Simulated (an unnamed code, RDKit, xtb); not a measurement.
# C2H5BrClGa: which of the isomers drawn lies lowest?, part 2 of 2

Which of a sample of isomers of C2H5BrClGa is the most stable in the gas at 298.15 K, and what are its properties? The sample is small against all isomers, and the most stable one of this formula need not be in it.

xtb, the unnamed code and PySCF; isolated molecules.

## (10) The final energy

Each finalist gets a single point at CCSD(T)/def2-SVP + MP2/def2-TZVPP - MP2/def2-SVP.

c140a, CCSD(T)/def2-SVP:

input.yaml

```yaml
crystal:
  periodic: [false, false, false]
  atoms:
    - {symbol: C, position_ang: [2.029930, -0.670951, -0.514069]}
    - {symbol: C, position_ang: [-1.116422, 0.987616, -0.725469]}
    - {symbol: Br, position_ang: [-1.384977, 0.573588, -2.654449]}
    - {symbol: Cl, position_ang: [1.814817, 2.871716, -0.525195]}
    - {symbol: Ga, position_ang: [0.860621, 0.907555, -0.567649]}
    - {symbol: H, position_ang: [2.479994, -0.753541, 0.488431]}
    - {symbol: H, position_ang: [1.473561, -1.593659, -0.734445]}
    - {symbol: H, position_ang: [2.846449, -0.553802, -1.242602]}
    - {symbol: H, position_ang: [-1.550334, 1.980029, -0.556864]}
    - {symbol: H, position_ang: [-1.675084, 0.225491, -0.167785]}
basis:
  gaussian: {orbitals: def2-SVP}
correlation: {method: ccsd_t, frozen_orbitals: {Ga: 9, Cl: 5, Br: 9, H: 0, C: 1}}
```

Started as:

```console
$ dft run input.yaml --threads 2 --pin off --max-ram 5220MiB --events-out events.jsonl --progress --plain --runs-dir runs
```

Log, shortened:

```text
Warning: RAYON_NUM_THREADS=2 ignored (pool sized by the plan → 2); use --threads N
Functional definition: HF
  name "HF"
[...]
1338 factors; integrals over basis functions are off by at most 1.0e-3 eV
[...]
mean field -136958.04010201 eV, -5033.1151402551 hartree, gradient 9.1e-6 eV, S^2 0.000000; 0 other end points of the search recorded, 0 dependent functions left out
25 core orbitals not correlated: weight in the atoms' cores, before any rotation towards them, 1.000 or more for the frozen orbitals, at most 0.000 for the correlated occupied ones
reference -136958.04010201 eV, -5033.1151402551 hartree; 25, 25 occupied and 85, 85 virtual orbitals, 1338 factors
second order -23.36039705 eV of doubles, -0.00000000 eV of singles
cycle   1  -23.51701337 eV  change   -1.6e-1 eV  update   1.1e-1
[...]
cycle   8  -24.23231223 eV  change   -3.5e-5 eV  update   5.9e-5
perturbative correction -0.69847523 eV, -0.0256684913 hartree
Total energy: -136982.97088947 eV, -5034.0313297957 hartree
```

It took 65 s on 2 threads of Intel Xeon at 2.50GHz (Skylake/Cascade Lake), shared host; peak memory 0.87 GiB.

## (11) c140a at MP2/def2-TZVPP

Edit input.yaml of step 10 so:

```diff
@@ -1 +1,4 @@
+basis:
+  gaussian:
+    orbitals: def2-TZVPP
 crystal:
@@ -13,4 +16,4 @@
     - {symbol: H, position_ang: [-1.675084, 0.225491, -0.167785]}
-basis:
-  gaussian: {orbitals: def2-SVP}
-correlation: {method: ccsd_t, frozen_orbitals: {Ga: 9, Cl: 5, Br: 9, H: 0, C: 1}}
+correlation:
+  method: mp2
+  frozen_orbitals: {Ga: 9, Cl: 5, Br: 9, H: 0, C: 1}
```

Started as:

```console
$ dft run input.yaml --threads 2 --pin off --max-ram 5220MiB --events-out events.jsonl --progress --plain --runs-dir runs
```

Log:

```text
Warning: RAYON_NUM_THREADS=2 ignored (pool sized by the plan → 2); use --threads N
[... 2 set-up lines as earlier in the session ...]
  exchange = exact_x
  correlation = 0
1646 factors; integrals over basis functions are off by at most 1.2e-3 eV
mean field evaluation 1: about -136977.4163 eV, gradient 3.0e1 eV
mean field evaluation 2: about -136977.5725 eV, gradient 3.0e1 eV
mean field evaluation 4: about -136980.0295 eV, gradient 4.2e0 eV
mean field evaluation 8: about -136980.0737 eV, gradient 2.8e-4 eV
mean field -136980.07371031 eV, -5033.9248604252 hartree, gradient 2.7e-6 eV, S^2 0.000000; 0 other end points of the search recorded, 0 dependent functions left out
25 core orbitals not correlated: weight in the atoms' cores, before any rotation towards them, 1.000 or more for the frozen orbitals, at most 0.000 for the correlated occupied ones
reference -136980.07371031 eV, -5033.9248604252 hartree; 25, 25 occupied and 220, 220 virtual orbitals, 1646 factors
second order -28.29642701 eV of doubles, -0.00000000 eV of singles
Total energy: -137008.37013732 eV, -5034.9647349376 hartree
```

Wall time 26 s (2 threads of Intel Xeon at 2.50GHz (Skylake/Cascade Lake), shared host); peak memory 0.8 GiB.

## (12) c709ar at CCSD(T)/def2-SVP

input.yaml

```yaml
basis:
  gaussian:
    orbitals: def2-SVP
crystal:
  periodic: [false, false, false]
  atoms:
    - {symbol: C, position_ang: [-1.109359, 1.175642, -2.383117]}
    - {symbol: C, position_ang: [1.471901, -0.318882, -0.449363]}
    - {symbol: Br, position_ang: [1.953770, 3.083641, -1.629924]}
    - {symbol: Cl, position_ang: [0.468849, -0.250723, 1.080644]}
    - {symbol: Ga, position_ang: [0.658390, 1.147585, -1.519722]}
    - {symbol: H, position_ang: [-1.720092, 0.316688, -2.068483]}
    - {symbol: H, position_ang: [-1.633804, 2.109886, -2.132994]}
    - {symbol: H, position_ang: [-0.979806, 1.141991, -3.476922]}
    - {symbol: H, position_ang: [1.358712, -1.327617, -0.868817]}
    - {symbol: H, position_ang: [2.517441, -0.145694, -0.166814]}
correlation:
  method: ccsd_t
  frozen_orbitals: {Ga: 9, Cl: 5, Br: 9, H: 0, C: 1}
```

Started as:

```console
$ dft run input.yaml --threads 2 --pin off --max-ram 5220MiB --events-out events.jsonl --progress --plain --runs-dir runs
```

Log, shortened:

```text
Warning: RAYON_NUM_THREADS=2 ignored (pool sized by the plan → 2); use --threads N
[... 2 set-up lines as earlier in the session ...]
[...]
1336 factors; integrals over basis functions are off by at most 1.2e-3 eV
[...]
mean field -136957.98027655 eV, -5033.1129417098 hartree, gradient 8.3e-6 eV, S^2 0.000000; 0 other end points of the search recorded, 0 dependent functions left out
25 core orbitals not correlated: weight in the atoms' cores, before any rotation towards them, 1.000 or more for the frozen orbitals, at most 0.000 for the correlated occupied ones
reference -136957.98027655 eV, -5033.1129417098 hartree; 25, 25 occupied and 85, 85 virtual orbitals, 1336 factors
second order -23.35938256 eV of doubles, -0.00000000 eV of singles
cycle   1  -23.53115419 eV  change   -1.7e-1 eV  update   1.1e-1
[...]
cycle   9  -24.24042991 eV  change   -2.0e-5 eV  update   2.4e-5
perturbative correction -0.69210360 eV, -0.0254343383 hartree
Total energy: -136982.91281006 eV, -5034.0291954166 hartree
```

Wall time 60 s (2 threads of Intel Xeon at 2.50GHz (Skylake/Cascade Lake), shared host); peak memory 0.87 GiB.

## (13) Putting it together

Energies in kcal/mol from c140a; G adds the thermal terms to the CCSD(T)/def2-SVP + MP2/def2-TZVPP - MP2/def2-SVP energy.

| label | SMILES | spin | B3LYP/def2-SVP | HF/def2-SVP | MP2/def2-SVP | CCSD(T)/def2-SVP + MP2/def2-TZVPP - MP2/def2-SVP | G | share at equilibrium | T1 |
| --- | --- | --- | --- | --- | --- | --- | --- | --- | --- |
| c140a | [CH3][Ga]([Cl])[CH2]Br | singlet | 0.0 | 0.0 | 0.0 | 0.0 | 0.0 | 95.8 % | 0.010 |
| c709ar | [CH3][Ga]([Br])[CH2]Cl | singlet | 1.7 | 1.4 | 1.4 | 1.8 | 1.9 | 4.2 % | 0.010 |

Lowest found: c140a, `[CH3][Ga]([Cl])[CH2]Br`, a singlet. Bond lengths: C2–Br3 1.991 Å, C1–Ga5 1.965 Å, C2–Ga5 1.985 Å, Cl4–Ga5 2.184 Å, C1–H6 1.102 Å, C1–H7 1.100 Å, C1–H8 1.101 Å, C2–H9 1.096 Å, C2–H10 1.097 Å. Some angles: Br3–C2–Ga5 101.7°, C1–Ga5–C2 128.8°, C1–Ga5–Cl4 117.5°, C2–Ga5–Cl4 113.6°, Br3–C2–H9 106.5°, Br3–C2–H10 106.2°, Ga5–C2–H9 114.7°, Ga5–C2–H10 116.0°, Ga5–C1–H6 109.1°, Ga5–C1–H7 111.6°.

```xyz
10

C     2.0299   -0.6710   -0.5141
C    -1.1164    0.9876   -0.7255
Br   -1.3850    0.5736   -2.6544
Cl    1.8148    2.8717   -0.5252
Ga    0.8606    0.9076   -0.5676
H     2.4800   -0.7535    0.4884
H     1.4736   -1.5937   -0.7344
H     2.8464   -0.5538   -1.2426
H    -1.5503    1.9800   -0.5569
H    -1.6751    0.2255   -0.1678
```

## (14) Summary of results

The summary covers parts 1 to 2.

| quantity | value |
| --- | --- |
| lowest structure found | [CH3][Ga]([Cl])[CH2]Br, singlet |
| next finalist | [CH3][Ga]([Br])[CH2]Cl, singlet, 1.9 kcal/mol higher in G |
| share at equilibrium, among the finalists | 95.8 % |
| funnel | 10 starts, 5 minima at GFN2-xTB, 6 screening runs, 1 rescued, 3 relaxed, 2 ranked |

The search ends on `[CH3][Ga]([Cl])[CH2]Br`. The margin, 1.9 kcal/mol, is modest. B3LYP/def2-SVP, HF/def2-SVP and MP2/def2-SVP already put its bonding pattern lowest among the structures in one piece. Lowest found is not proven lowest: the search is finite, and each finalist counts with one conformer. Patterns outside the rules of the enumeration were met only by chance. The lowest isomer need not be the one that is made and kept in a bottle, which depends on barriers.
